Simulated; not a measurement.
# C6H7N (1-cyclopentenecarbonitrile): r2SCAN/6-31G(d) (spherical functions)

Aim: the electronic atomisation energy of C6H7N (1-cyclopentenecarbonitrile) at r2SCAN/6-31G* (spherical functions), from 4 runs. 

The calculation is run with an electronic-structure code.

38 further runs of the same task are left out: 38 set aside as unsound or not needed. Runs told in other sessions of the task aren't counted.

**1. The molecule**

C6H7N: 14 atoms, total charge 0, spin state singlet. As SMILES, `N#CC1=CCCC1`. The shape is that of a PBE0-D4/def2-TZVP optimisation. This is one conformer, not always the lowest.

Bond lengths: N1–C2 1.153 Å, C2–C3 1.418 Å, C3–C4 1.335 Å, C4–C5 1.494 Å, C5–C6 1.537 Å, C3–C7 1.508 Å, C6–C7 1.536 Å, C4–H8 1.083 Å, C5–H9 1.093 Å, C5–H10 1.098 Å, C6–H11 1.092 Å, C6–H12 1.090 Å, C7–H13 1.092 Å, C7–H14 1.096 Å. Some angles: N1–C2–C3 178.2°, C2–C3–C4 125.2°, C2–C3–C7 122.7°, C4–C3–C7 112.1°, C3–C4–C5 111.5°, C4–C5–C6 103.3°, C5–C6–C7 105.7°, C3–C7–C6 102.4°, C3–C4–H8 124.4°, C5–C4–H8 124.0°.

**2. A single-point energy at r2SCAN/6-31G(d) (spherical functions)**

Contents of job.yaml:

```yaml
crystal:
  periodic: [false, false, false]
  atoms:
    - {symbol: N, position_ang: [-2.784540, -1.158910, 1.980690]}
    - {symbol: C, position_ang: [-1.876520, -0.851440, 1.340520]}
    - {symbol: C, position_ang: [-0.769580, -0.430920, 0.559820]}
    - {symbol: C, position_ang: [0.062540, -1.243800, -0.095510]}
    - {symbol: C, position_ang: [1.155860, -0.480100, -0.769560]}
    - {symbol: C, position_ang: [0.660610, 0.974080, -0.709850]}
    - {symbol: C, position_ang: [-0.364610, 1.016320, 0.432900]}
    - {symbol: H, position_ang: [-0.016590, -2.323870, -0.104290]}
    - {symbol: H, position_ang: [1.343980, -0.824430, -1.789770]}
    - {symbol: H, position_ang: [2.095820, -0.620230, -0.219900]}
    - {symbol: H, position_ang: [0.160840, 1.220660, -1.649340]}
    - {symbol: H, position_ang: [1.470280, 1.691410, -0.573410]}
    - {symbol: H, position_ang: [-1.212850, 1.670460, 0.221800]}
    - {symbol: H, position_ang: [0.074790, 1.360770, 1.375890]}
basis:
  gaussian:
    orbitals: 6-31G_st_-spherical.json
hamiltonian:
  xc: {name: r2SCAN}
accuracy: high
output:
  orbitals: {seedname: orbitals}
```

The basis set 6-31G* is read from a file made from the Basis Set Exchange's data (not shown).

The run is started by

```bash
dft run job.yaml --threads 1 --pin off --max-ram 3480MiB --events-out events.jsonl --progress --plain --runs-dir runs
```

Output:

```text
Warning: RAYON_NUM_THREADS=1 ignored (pool sized by the plan → 1); use --threads N
Functional definition: r2SCAN
  name "r2SCAN"
  parameter k0 = 0.174
  parameter k1 = 0.065
  parameter a1 = 4.9479
  exchange = r2scan_x(k0 = k0, k1 = k1, a1 = a1)
  correlation = r2scan_c
2797 factors; integrals over basis functions are off by at most 4.3e-9 eV
mean field evaluation 1: about -7811.6021 eV, gradient 6.0e1 eV
mean field evaluation 2: about -7801.7357 eV, gradient 8.9e1 eV
mean field evaluation 4: about -7820.1863 eV, gradient 6.8e0 eV
mean field evaluation 8: about -7820.2910 eV, gradient 3.6e-1 eV
mean field evaluation 16: about -7820.2913 eV, gradient 1.3e-5 eV
mean field -7820.29133437 eV, -287.3904057543 hartree, gradient 7.6e-8 eV, S^2 0.000000; 0 other end points of the search recorded, 0 dependent functions left out
reference -7820.29133495 eV, -287.3904057755 hartree; 25, 25 occupied and 87, 87 virtual orbitals, 2797 factors
Total energy: -7820.29133495 eV, -287.3904057755 hartree
```

Wall time 27 s (1 thread of Arm Neoverse V2, shared host); peak memory 0.45 GiB.

**3. The C atom, same level**

Contents of job.yaml:

```yaml
basis:
  gaussian: {orbitals: 6-31G_st_-spherical.json}
crystal:
  periodic: [false, false, false]
  atoms:
    - {symbol: C, position_ang: [0.000000, 0.000000, 0.000000]}
accuracy: high
total_charge: 0
hamiltonian: {xc: r2scan}
magnetization: {spin_polarized: true, initial_magnetization: 2}
```

The basis set 6-31G* is read from a file made from the Basis Set Exchange's data (not shown).

Run the same way, it converges to -37.81920 Eh (log not shown).

**4. The H atom, same level**

Contents of molecule.yaml:

```yaml
crystal:
  periodic: [false, false, false]
  atoms:
    - {symbol: H, position_ang: [0.000000, 0.000000, 0.000000]}
basis:
  gaussian: {orbitals: "6-31G*"}
magnetization: {spin_polarized: true, initial_magnetization: 1}
hamiltonian: {xc: r2scan}
accuracy: high
```

The run is started by

```bash
dft run molecule.yaml --threads 1 --pin off --max-ram 3480MiB --events-out events.jsonl --progress --plain --runs-dir runs
```

Output, shortened:

```text
Warning: RAYON_NUM_THREADS=1 ignored (pool sized by the plan → 1); use --threads N
[... 7 set-up lines as earlier in the session ...]
3 factors; integrals over basis functions are off by at most 5.4e-10 eV
mean field evaluation 1: about -13.5583 eV, gradient 1.1e-1 eV
mean field evaluation 2: about -13.5574 eV, gradient 9.2e-2 eV
mean field evaluation 4: about -13.5574 eV, gradient 4.8e-4 eV
mean field evaluation 8: about -13.5574 eV, gradient 5.0e-9 eV
mean field -13.55743762 eV, -0.4982266430 hartree, gradient 5.0e-9 eV, S^2 0.750000; 0 other end points of the search recorded, 0 dependent functions left out
reference -13.55743811 eV, -0.4982266610 hartree; 1, 0 occupied and 1, 2 virtual orbitals, 3 factors
Total energy: -13.55743811 eV, -0.4982266610 hartree
```

Run time: 0.38 s. Hardware: 1 thread of Arm Neoverse V2, shared host.

**5. The N atom**

Contents of molecule.yaml:

```yaml
crystal:
  periodic: [false, false, false]
  atoms:
    - {symbol: "N", position_ang: [0.000000, 0.000000, 0.000000]}
basis:
  gaussian: {orbitals: 6-31G_st_-spherical.json}
magnetization: {spin_polarized: true, initial_magnetization: 3}
hamiltonian: {xc: {name: r2SCAN}}
accuracy: high
```

The basis set 6-31G* is read from a file made from the Basis Set Exchange's data (not shown).

The run is started by

```bash
dft run molecule.yaml --threads 1 --pin off --max-ram 3480MiB --events-out events.jsonl --progress --plain --runs-dir runs
```

Output, shortened:

```text
Warning: RAYON_NUM_THREADS=1 ignored (pool sized by the plan → 1); use --threads N
[... 7 set-up lines as earlier in the session ...]
96 factors; integrals over basis functions are off by at most 1.2e-9 eV
mean field evaluation 1: about -1484.5487 eV, gradient 5.1e0 eV
mean field evaluation 2: about -1484.6315 eV, gradient 3.0e0 eV
mean field evaluation 4: about -1484.6772 eV, gradient 3.5e-2 eV
mean field evaluation 8: about -1484.6735 eV, gradient 4.3e-5 eV
mean field -1484.67347814 eV, -54.5607439737 hartree, gradient 1.8e-9 eV, S^2 3.753286; 0 other end points of the search recorded, 0 dependent functions left out
reference -1484.67347849 eV, -54.5607439867 hartree; 5, 2 occupied and 9, 12 virtual orbitals, 96 factors
Total energy: -1484.67347849 eV, -54.5607439867 hartree
```

Wall time 0.79 s (1 thread of Arm Neoverse V2, shared host); peak memory 0.094 GiB.

**6. Outcome**

Level: r2SCAN/6-31G* (spherical functions).

| quantity | value |
| --- | --- |
| molecule: total energy | -287.39041 Eh |
| molecule: HOMO energy | -6.43 eV |
| molecule: LUMO energy | -1.70 eV |
| molecule: HOMO–LUMO gap | 4.73 eV |
| C atom: total energy | -37.81920 Eh |
| C atom: ⟨S²⟩ | 2.004 |
| H atom: total energy | -0.49823 Eh |
| H atom: ⟨S²⟩ | 0.750 |
| N atom: total energy | -54.56074 Eh |
| N atom: ⟨S²⟩ | 3.753 |
| electronic atomisation energy | 66.038 eV |

Taking the molecule apart into free atoms costs 66.04 eV (6372 kJ/mol), before zero-point energy and without spin-orbit coupling.
